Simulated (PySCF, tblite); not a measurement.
# C₇H₁₅P: infrared bands, NMR shifts, electronic excitations and core binding energies in gas and solvents

Aim: compute the infrared bands, NMR shifts, electronic excitations and core binding energies of C₇H₁₅P (`C/C=C\P[C@@H](C)CC`), and see what a dielectric continuum does where one was used.

Computed with tblite 0.8.0 and PySCF 2.14.0, with density-fitted response routines of our own, on a single molecule, in the gas phase or a continuum. Atoms count from 0, in the outputs and in this text.

### 1 The molecule as given

23 atoms, charge 0, multiplicity 1; geometry from: force field or distance geometry start.

Bonds of the start (Å): C0–C1 1.48, C1–C2 1.31, C2–P3 1.85, P3–C4 1.86, C4–C5 1.49, C4–C6 1.51, C6–C7 1.52, C0–H8 1.11, C0–H9 1.11, C0–H10 1.10, C1–H11 1.10, C2–H12 1.08, P3–H13 1.45, C4–H14 1.13, C5–H15 1.13, C5–H16 1.11, C5–H17 1.13, C6–H18 1.11, C6–H19 1.14, C7–H20 1.12, C7–H21 1.09, C7–H22 1.12.

### 2 Optimising the geometry with GFN2-xTB

Job settings and geometry (Å):

```
{"job": {"kind": "relax", "xc": "GFN2-xTB", "basis": "xTB"}, "charge": 0, "multiplicity": 1}
C      3.331600     0.669000    -0.043300
C      2.849200    -0.703600    -0.332600
C      1.606700    -1.012100    -0.630500
P      0.262000     0.244400    -0.770000
C     -1.396000    -0.459400    -0.308900
C     -1.350100    -1.887900     0.113800
C     -2.003200     0.465800     0.718400
C     -2.157800     1.877300     0.174900
H      4.367900     0.764000    -0.426700
H      3.371300     0.898700     1.041800
H      2.723100     1.435100    -0.544400
H      3.544100    -1.558300    -0.280700
H      1.331900    -2.040600    -0.814100
H      0.598600     1.301500     0.166300
H     -2.076200    -0.414800    -1.210000
H     -2.176400    -2.081900     0.854900
H     -0.377400    -2.186500     0.545700
H     -1.599400    -2.533900    -0.776800
H     -2.947500     0.063900     1.150100
H     -1.227900     0.568000     1.545200
H     -2.971400     2.398900     0.749400
H     -1.202300     2.402200     0.248800
H     -2.505300     1.817100    -0.888300
```

Run with:

```console
$ OMP_NUM_THREADS=1 python probes_run.py task.json out
```

This one command runs all jobs of the session in turn.

The log of the run:

```text
step      E/eV     max force
  0    -682.47299    2.501
  1    -682.80211    1.800
  2    -682.97970    1.035
  3    -683.09468    0.866
  4    -683.16894    0.616
  5    -683.20690    0.521
  6    -683.23464    0.341
  7    -683.25273    0.373
  8    -683.26808    0.316
  9    -683.27718    0.219
 10    -683.28321    0.168
 11    -683.28934    0.275
 12    -683.29647    0.307
 13    -683.30334    0.199
 14    -683.30903    0.149
 15    -683.31411    0.175
 16    -683.32007    0.265
 17    -683.32796    0.260
 18    -683.33702    0.190
 19    -683.34541    0.197
 20    -683.35347    0.197
 21    -683.36235    0.246
 22    -683.37140    0.210
 23    -683.38018    0.188
 24    -683.38842    0.163
 25    -683.39632    0.199
 26    -683.40346    0.196
 27    -683.40914    0.136
 28    -683.41339    0.137
 29    -683.41689    0.146
 30    -683.41911    0.223
 31    -683.42372    0.155
 32    -683.42852    0.148
 33    -683.43361    0.145
 34    -683.43654    0.141
 35    -683.43896    0.090
 36    -683.44049    0.078
 37    -683.44198    0.082
 38    -683.44348    0.074
 39    -683.44488    0.085
 40    -683.44615    0.092
 41    -683.44748    0.071
 42    -683.44884    0.075
 43    -683.45008    0.069
 44    -683.45116    0.070
 45    -683.45226    0.082
 46    -683.45360    0.087
 47    -683.45525    0.093
 48    -683.45696    0.096
 49    -683.45854    0.092
 50    -683.46003    0.091
 51    -683.46172    0.107
 52    -683.46392    0.102
 53    -683.46636    0.100
 54    -683.46835    0.076
 55    -683.47005    0.073
 56    -683.47148    0.081
 57    -683.47296    0.094
 58    -683.47436    0.083
 59    -683.47552    0.064
 60    -683.47645    0.072
 61    -683.47751    0.087
 62    -683.47914    0.082
 63    -683.48069    0.080
 64    -683.48245    0.089
 65    -683.48424    0.082
 66    -683.48639    0.100
 67    -683.48928    0.125
 68    -683.49276    0.142
 69    -683.49490    0.256
 70    -683.49888    0.135
 71    -683.50298    0.097
 72    -683.50707    0.126
 73    -683.51205    0.175
 74    -683.51496    0.238
 75    -683.51780    0.090
 76    -683.52003    0.096
 77    -683.52178    0.117
 78    -683.52417    0.115
 79    -683.52731    0.122
 80    -683.52949    0.117
 81    -683.53188    0.094
 82    -683.53395    0.081
 83    -683.53614    0.117
 84    -683.53805    0.156
 85    -683.54054    0.129
 86    -683.54325    0.117
 87    -683.54566    0.148
 88    -683.54776    0.124
 89    -683.55069    0.113
 90    -683.55421    0.132
 91    -683.55808    0.135
 92    -683.56155    0.130
 93    -683.56446    0.127
 94    -683.56733    0.120
 95    -683.57003    0.128
 96    -683.57231    0.103
 97    -683.57413    0.101
 98    -683.57643    0.105
 99    -683.57951    0.100
100    -683.58174    0.086
101    -683.58425    0.101
102    -683.58648    0.132
103    -683.58866    0.126
104    -683.59091    0.100
105    -683.59341    0.080
106    -683.59565    0.073
107    -683.59671    0.074
108    -683.59843    0.080
109    -683.59995    0.095
110    -683.60141    0.080
111    -683.60265    0.072
112    -683.60370    0.055
113    -683.60449    0.056
114    -683.60517    0.051
115    -683.60574    0.051
116    -683.60623    0.053
117    -683.60663    0.055
118    -683.60696    0.064
119    -683.60744    0.047
120    -683.60792    0.039
121    -683.60817    0.031
122    -683.60844    0.031
123    -683.60868    0.035
124    -683.60889    0.035
125    -683.60906    0.030
126    -683.60920    0.028
127    -683.60936    0.029
128    -683.60956    0.038
129    -683.60980    0.036
130    -683.61006    0.029
131    -683.61030    0.037
132    -683.61054    0.042
133    -683.61080    0.045
134    -683.61110    0.042
135    -683.61140    0.040
136    -683.61165    0.037
137    -683.61186    0.041
138    -683.61208    0.038
139    -683.61238    0.047
140    -683.61287    0.051
141    -683.61332    0.054
142    -683.61365    0.044
143    -683.61390    0.037
144    -683.61413    0.040
145    -683.61438    0.037
146    -683.61465    0.044
147    -683.61490    0.037
148    -683.61511    0.031
149    -683.61529    0.026
150    -683.61545    0.038
151    -683.61561    0.037
152    -683.61579    0.029
153    -683.61599    0.020
154    -683.61608    0.020
155    -683.61618    0.020
156    -683.61623    0.016
157    -683.61629    0.012
158    -683.61633    0.012
159    -683.61637    0.013
160    -683.61640    0.011
161    -683.61643    0.011
162    -683.61646    0.014
163    -683.61649    0.017
164    -683.61653    0.017
165    -683.61657    0.015
166    -683.61662    0.012
167    -683.61665    0.012
168    -683.61668    0.010
```

Step by step: (not every step is listed)

| step | energy from step 0 (eV) | largest force (eV/Å) |
| --- | --- | --- |
| 0 | 0.0000 | 2.5010 |
| 1 | -0.3291 | 1.8002 |
| 2 | -0.5067 | 1.0349 |
| 3 | -0.6217 | 0.8657 |
| 4 | -0.6960 | 0.6160 |
| 5 | -0.7339 | 0.5211 |
| 6 | -0.7617 | 0.3411 |
| 7 | -0.7797 | 0.3727 |
| 8 | -0.7951 | 0.3162 |
| 23 | -0.9072 | 0.1884 |
| 38 | -0.9705 | 0.0743 |
| 53 | -0.9934 | 0.0998 |
| 68 | -1.0198 | 0.1416 |
| 83 | -1.0632 | 0.1173 |
| 98 | -1.1034 | 0.1051 |
| 113 | -1.1315 | 0.0561 |
| 128 | -1.1366 | 0.0377 |
| 143 | -1.1409 | 0.0373 |
| 158 | -1.1433 | 0.0124 |
| 163 | -1.1435 | 0.0172 |
| 164 | -1.1435 | 0.0175 |
| 165 | -1.1436 | 0.0154 |
| 166 | -1.1436 | 0.0122 |
| 167 | -1.1437 | 0.0117 |
| 168 | -1.1437 | 0.0099 |

Close pairs (by a distance rule), those that changed most:

| bond | before (Å) | after (Å) | change (Å) |
| --- | --- | --- | --- |
| P3–H13 | 1.452 | 1.403 | -0.049 |
| C6–H19 | 1.138 | 1.094 | -0.045 |
| C5–H17 | 1.128 | 1.089 | -0.039 |
| C5–H15 | 1.127 | 1.090 | -0.037 |
| C7–H20 | 1.124 | 1.088 | -0.037 |
| C4–C5 | 1.490 | 1.526 | +0.035 |
| C7–H22 | 1.120 | 1.088 | -0.032 |
| C4–H14 | 1.130 | 1.099 | -0.031 |

The final coordinates are the input of the step that follows.

### 3 Infrared spectrum with GFN2-xTB

Job settings and geometry (Å):

```
{"job": {"kind": "ir", "xc": "GFN2-xTB", "basis": "xTB"}, "charge": 0, "multiplicity": 1}
C      3.618882     0.159177    -0.008614
C      2.744052    -0.618358    -0.930810
C      1.423653    -0.500928    -1.001328
P      0.425201     0.699087    -0.068333
C     -1.178061    -0.273614    -0.038417
C     -1.016657    -1.615217     0.670137
C     -2.286841     0.558055     0.610267
C     -2.610535     1.816767    -0.181984
H      4.489410     0.538059    -0.542402
H      3.977384    -0.478155     0.800946
H      3.071611     0.998236     0.417982
H      3.253116    -1.337896    -1.562249
H      0.867502    -1.076455    -1.733740
H      0.832540     0.290731     1.210620
H     -1.444408    -0.448576    -1.089985
H     -1.935578    -2.196296     0.595654
H     -0.795049    -1.460870     1.725669
H     -0.206085    -2.196323     0.233591
H     -3.186557    -0.058505     0.695201
H     -1.980460     0.833909     1.623078
H     -3.401301     2.382071     0.305958
H     -1.728338     2.450306    -0.260489
H     -2.938231     1.561781    -1.187734
```

The log of the run:

```text
mode    cm-1     km/mol
  1      33.8      0.52
  2      56.6      0.75
  3      94.0      0.12
  4      97.7      0.38
  5     134.6      0.12
  6     196.6      0.44
  7     211.9      0.14
  8     217.3      0.05
  9     237.5      0.07
 10     315.6      0.95
 11     356.4      0.34
 12     366.3      0.93
 13     448.5      0.14
 14     519.9      2.49
 15     644.2     13.83
 16     682.2     11.80
 17     749.1     11.93
 18     822.2      3.97
 19     854.9     16.02
 20     859.5     12.76
 21     892.4      4.12
 22     907.8      3.41
 23     980.2      9.70
 24     984.7      6.13
 25    1022.9     10.64
 26    1036.0      1.05
 27    1062.2      0.35
 28    1072.1      4.54
 29    1086.0      5.99
 30    1120.0      2.79
 31    1165.9      0.70
 32    1217.5      2.40
 33    1229.2      3.13
 34    1268.8      3.22
 35    1284.6      6.79
 36    1310.3     16.00
 37    1348.2      1.20
 38    1396.9      9.22
 39    1410.8      0.53
 40    1413.7      4.81
 41    1469.4      6.03
 42    1476.8      4.94
 43    1489.6      0.07
 44    1495.5      5.09
 45    1496.4      0.48
 46    1498.9      2.13
 47    1499.8      1.47
 48    1675.5     17.21
 49    2222.8    177.62
 50    2884.6     29.24
 51    2945.0     51.34
 52    2963.7     31.08
 53    2987.0     25.04
 54    3001.5     56.67
 55    3006.3      7.19
 56    3011.1     30.31
 57    3015.5     32.57
 58    3016.9      5.77
 59    3018.3     51.99
 60    3022.5     17.68
 61    3028.9     47.08
 62    3033.2    106.09
 63    3034.4     27.43
```

The strongest bands and the atoms that carry them (share of the mass-weighted mode):

| cm⁻¹ | km/mol | atoms |
| --- | --- | --- |
| 2223 | 177.6 | H13 97 % |
| 2945 | 51.3 | H18 67 %, H19 23 % |
| 2964 | 31.1 | H19 69 %, H18 25 % |
| 3002 | 56.7 | H15 83 % |
| 3016 | 32.6 | H8 72 % |
| 3018 | 52.0 | H21 84 % |
| 3029 | 47.1 | H22 71 %, H20 17 % |
| 3033 | 106.1 | H11 64 %, H10 17 % |

### 4 Relaxing the molecule at PBE0-D3(BJ)/def2-SVP

Job settings and geometry (Å):

```
{"job": {"xc": "PBE0", "basis": "def2-SVP", "d3": "d3bj", "grid": 1, "shake": 0.01, "kind": "geom"}, "charge": 0, "multiplicity": 1}
C      3.639290     0.133620    -0.004430
C      2.738370    -0.622880    -0.932970
C      1.403450    -0.503250    -1.009980
P      0.458430     0.701340    -0.071860
C     -1.180870    -0.280290    -0.048970
C     -1.020570    -1.610400     0.667750
C     -2.277260     0.556060     0.610510
C     -2.595080     1.822220    -0.187040
H      4.487580     0.543460    -0.523050
H      3.974690    -0.480590     0.810970
H      3.062750     0.995320     0.426810
H      3.258920    -1.336980    -1.555550
H      0.839220    -1.066240    -1.743340
H      0.815850     0.293500     1.217630
H     -1.448860    -0.459340    -1.089720
H     -1.936110    -2.182240     0.603130
H     -0.793110    -1.449750     1.723610
H     -0.215340    -2.190480     0.239420
H     -3.188710    -0.066330     0.697490
H     -2.005400     0.840810     1.627990
H     -3.417690     2.382680     0.296320
H     -1.720770     2.429960    -0.269630
H     -2.931140     1.573350    -1.209310
```

The log of the run:

```text
step   0  E = -616.34444538  max force = 0.039062
step   1  E = -616.35144017  max force = 0.006206
step   2  E = -616.35164688  max force = 0.001586
step   3  E = -616.35160134  max force = 0.002500
step   4  E = -616.35166712  max force = 0.001343
step   5  E = -616.35168046  max force = 0.000711
step   6  E = -616.35170206  max force = 0.000517
step   7  E = -616.35171721  max force = 0.000464
step   8  E = -616.35174593  max force = 0.000286
step   9  E = -616.35179374  max force = 0.000295
step  10  E = -616.35187518  max force = 0.000329
step  11  E = -616.35199755  max force = 0.000352
step  12  E = -616.35212962  max force = 0.000613
step  13  E = -616.35216683  max force = 0.000941
step  14  E = -616.35209128  max force = 0.000762
step  15  E = -616.35215894  max force = 0.000520
step  16  E = -616.35218057  max force = 0.000279
optimisation converged
```

It took 8.9 min on 1 thread of Arm Neoverse N1, shared host; peak memory 0.88 GiB.

Along the way: (the energy doesn't fall at every step)

| step | energy from step 0 (eV) | largest force component (eV/Å) |
| --- | --- | --- |
| 0 | 0.0000 | 2.0086 |
| 1 | -0.1903 | 0.3191 |
| 2 | -0.1960 | 0.0816 |
| 3 | -0.1947 | 0.1286 |
| 4 | -0.1965 | 0.0691 |
| 5 | -0.1969 | 0.0366 |
| 6 | -0.1975 | 0.0266 |
| 7 | -0.1979 | 0.0239 |
| 8 | -0.1987 | 0.0147 |
| 9 | -0.2000 | 0.0152 |
| 10 | -0.2022 | 0.0169 |
| 11 | -0.2055 | 0.0181 |
| 12 | -0.2091 | 0.0315 |
| 13 | -0.2101 | 0.0484 |
| 14 | -0.2081 | 0.0392 |
| 15 | -0.2099 | 0.0267 |
| 16 | -0.2105 | 0.0143 |

Distances of close pairs at the start and the end, largest changes first:

| bond | before (Å) | after (Å) | change (Å) |
| --- | --- | --- | --- |
| C7–H21 | 1.068 | 1.101 | +0.033 |
| P3–H13 | 1.399 | 1.429 | +0.030 |
| P3–C4 | 1.911 | 1.882 | -0.029 |
| C0–H9 | 1.075 | 1.103 | +0.028 |
| C0–H8 | 1.075 | 1.103 | +0.028 |
| C0–H10 | 1.123 | 1.098 | -0.025 |
| C2–P3 | 1.796 | 1.819 | +0.023 |
| C5–H15 | 1.081 | 1.103 | +0.022 |

The final coordinates are the input of the step that follows.

| at the end point | value |
| --- | --- |
| point group (found at 0.08 Å tolerance) | C1 |
| rotational constants (GHz, main isotopes) | 3.282, 0.822, 0.744 |
| dipole moment (D) | 1.28 |

### 5 Nuclear shieldings: PBE0/pcSseg-1

Job settings and geometry (Å):

```
{"job": {"kind": "nmr", "xc": "PBE0", "basis": "pcSseg-1"}, "charge": 0, "multiplicity": 1}
C      3.669872    -0.596601     0.106925
C      2.884583    -0.888487    -1.126494
C      1.670405    -0.425274    -1.462859
P      0.602612     0.792285    -0.634724
C     -0.891546    -0.277336    -0.230293
C     -0.545251    -1.522837     0.570927
C     -1.965589     0.567022     0.462699
C     -2.551302     1.683665    -0.386552
H      4.621182    -0.096699    -0.141739
H      3.937525    -1.532285     0.626089
H      3.125464     0.043773     0.813937
H      3.372550    -1.564475    -1.841261
H      1.261522    -0.749609    -2.428895
H      1.180207     0.766290     0.672495
H     -1.282453    -0.581519    -1.219939
H     -1.434316    -2.160573     0.711694
H     -0.169731    -1.250478     1.571138
H      0.232286    -2.122679     0.075566
H     -2.774905    -0.113843     0.781660
H     -1.547829     0.981949     1.398638
H     -3.329720     2.234535     0.162543
H     -1.779297     2.405805    -0.693965
H     -3.009756     1.282977    -1.305089
```

Method: GIAO PBE0/pcSseg-1 NMR shielding, non-relativistic, gas phase.

The log of the run:

```text
coarse grid: 18528 points
cycle   1  E = -616.4749614040  dE =  5.134e-01  |g| = 4.511e-01  |ddm| = 4.107e+00
cycle   2  E = -616.4658065759  dE =  9.155e-03  |g| = 4.967e-01  |ddm| = 8.657e-01
cycle   3  E = -616.5316633070  dE = -6.586e-02  |g| = 4.136e-02  |ddm| = 4.758e-01
cycle   4  E = -616.5319116257  dE = -2.483e-04  |g| = 2.939e-02  |ddm| = 7.765e-02
cycle   5  E = -616.5321184371  dE = -2.068e-04  |g| = 7.297e-03  |ddm| = 3.051e-02
cycle   6  E = -616.5321310013  dE = -1.256e-05  |g| = 3.045e-03  |ddm| = 1.022e-02
cycle   7  E = -616.5321332487  dE = -2.247e-06  |g| = 5.320e-04  |ddm| = 2.945e-03
final grid: 170968 points
cycle   8  E = -616.5828358826  dE = -4.793e-05  |g| = 9.461e-03  |ddm| = 3.396e-02
cycle   9  E = -616.5828269577  dE =  8.925e-06  |g| = 1.112e-02  |ddm| = 1.781e-02
cycle  10  E = -616.5828596212  dE = -3.266e-05  |g| = 6.381e-04  |ddm| = 1.040e-02
cycle  11  E = -616.5828597136  dE = -9.245e-08  |g| = 2.530e-04  |ddm| = 9.428e-04
cycle  12  E = -616.5828597288  dE = -1.524e-08  |g| = 5.582e-05  |ddm| = 2.505e-04
cycle  13  E = -616.5828597296  dE = -7.240e-10  |g| = 2.320e-05  |ddm| = 9.489e-05
converged SCF energy = -616.5828597296

GIAO shielding tensors (ppm)
atom      isotropic    diamagn.    paramagn.     s11        s22        s33       span
  0 C      166.330     248.646     -82.316    149.378    168.557    181.054     31.676
  1 C       41.164     254.946    -213.781    -78.746     43.800    158.440    237.187
  2 C       51.112     265.037    -213.925    -56.621     58.949    151.009    207.629
  3 P      390.087     969.364    -579.277    306.208    379.575    484.478    178.270
  4 C      148.743     254.258    -105.515    142.281    144.680    159.267     16.987
  5 C      158.365     249.313     -90.948    139.666    152.273    183.157     43.491
  6 C      152.546     247.794     -95.248    137.447    148.937    171.254     33.807
  7 C      168.863     245.483     -76.619    156.408    166.560    183.623     27.215
  8 H       29.569      26.257       3.312     25.731     26.661     36.315     10.584
  9 H       29.558      28.289       1.269     26.043     26.896     35.733      9.690
 10 H       29.148      32.159      -3.011     24.096     30.689     32.659      8.563
 11 H       24.931      29.327      -4.395     22.247     24.006     28.541      6.294
 12 H       25.670      32.946      -7.276     22.960     25.270     28.782      5.822
 13 H       27.447      33.488      -6.041     23.487     27.523     31.329      7.842
 14 H       30.207      35.359      -5.151     27.177     28.939     34.507      7.330
 15 H       30.101      31.218      -1.117     25.244     27.478     37.581     12.338
 16 H       30.638      32.618      -1.980     27.605     28.646     35.663      8.058
 17 H       29.437      32.913      -3.477     23.872     30.033     34.405     10.534
 18 H       29.710      31.333      -1.622     24.014     29.639     35.477     11.463
 19 H       30.284      32.249      -1.965     26.205     29.790     34.858      8.653
 20 H       30.165      26.786       3.379     25.496     27.205     37.794     12.298
 21 H       29.495      29.501      -0.006     24.063     30.242     34.179     10.116
 22 H       30.471      28.967       1.504     26.322     28.345     36.745     10.423
```

Wall time 69 s (1 thread of Arm Neoverse N1, shared host); peak memory 1 GiB.

Shifts follow as δ = σ(reference) − σ, with reference shieldings (ppm) from runs at the same level and on the same kind of geometry: ¹H TMS 31.27, ¹³C TMS 184.4, ³¹P H3PO4 310.1. The references are single molecules in the gas phase, so shifts against H2O, NH3, PH3, H3PO4 or CFCl3 are not on the usual liquid scales and can be off by tens of ppm. Atoms listed in one row are averaged.

| atoms | environment | σ (ppm) | δ (ppm) | δ scaled to CDCl3 |
| --- | --- | --- | --- | --- |
| C1 | alkene CH | 41.2 | 143.2 | 138.6 |
| C2 | alkene CH | 51.1 | 133.3 | 128.9 |
| C4 | sp3 CH bonded to P | 148.7 | 35.7 | 34.1 |
| C6 | sp3 CH2 | 152.5 | 31.9 | 30.4 |
| C5 | methyl carbon | 158.4 | 26.0 | 24.8 |
| C0 | allylic methyl carbon | 166.3 | 18.1 | 17.0 |
| C7 | methyl carbon | 168.9 | 15.5 | 14.6 |
| H11 | hydrogen on an alkene CH | 24.93 | 6.34 | 6.22 |
| H12 | hydrogen on an alkene CH | 25.67 | 5.60 | 5.52 |
| H13 | hydrogen on a phosphorus bonded to 2 C | 27.45 | 3.82 | – |
| H8, H9, H10 | hydrogen on an allylic methyl carbon | 29.42 | 1.84 | 1.96 |
| H18 | hydrogen on an sp3 CH2 | 29.71 | 1.56 | 1.69 |
| H20, H21, H22 | hydrogen on a methyl carbon | 30.04 | 1.22 | 1.38 |
| H15, H16, H17 | hydrogen on a methyl carbon | 30.06 | 1.21 | 1.36 |
| H14 | hydrogen on an sp3 CH bonded to P | 30.21 | 1.06 | 1.22 |
| H19 | hydrogen on an sp3 CH2 | 30.28 | 0.98 | 1.15 |
| P3 | phosphorus bonded to 2 C, H | 390.1 | -80.0 | – |

The scaled column applies a straight-line fit of computed shieldings to shifts measured in CDCl3 (root-mean-square error 0.21 ppm for H, 2.0 ppm for C).

Charges from the same density, by scheme (e):

| atoms | Mulliken | IAO | Hirshfeld | ESP fit |
| --- | --- | --- | --- | --- |
| C0 | -0.25 | -0.42 | -0.12 | 0.09 |
| C1 | -0.20 | -0.13 | -0.04 | -0.05 |
| C2 | -0.42 | -0.37 | -0.11 | -0.27 |
| P3 | 0.35 | 0.34 | 0.12 | -0.27 |
| C4 | -0.55 | -0.26 | -0.06 | 0.20 |
| C5 | -0.20 | -0.41 | -0.12 | -0.58 |
| C6 | -0.23 | -0.24 | -0.07 | -0.12 |
| C7 | -0.27 | -0.41 | -0.12 | -0.05 |

Mayer bond orders: C0–C1 1.07, C1–C2 1.92, C2–P3 0.98, P3–C4 0.94, C4–C5 1.03, C4–C6 0.99, C6–C7 1.06.

(Continued in part 2 of 3.)
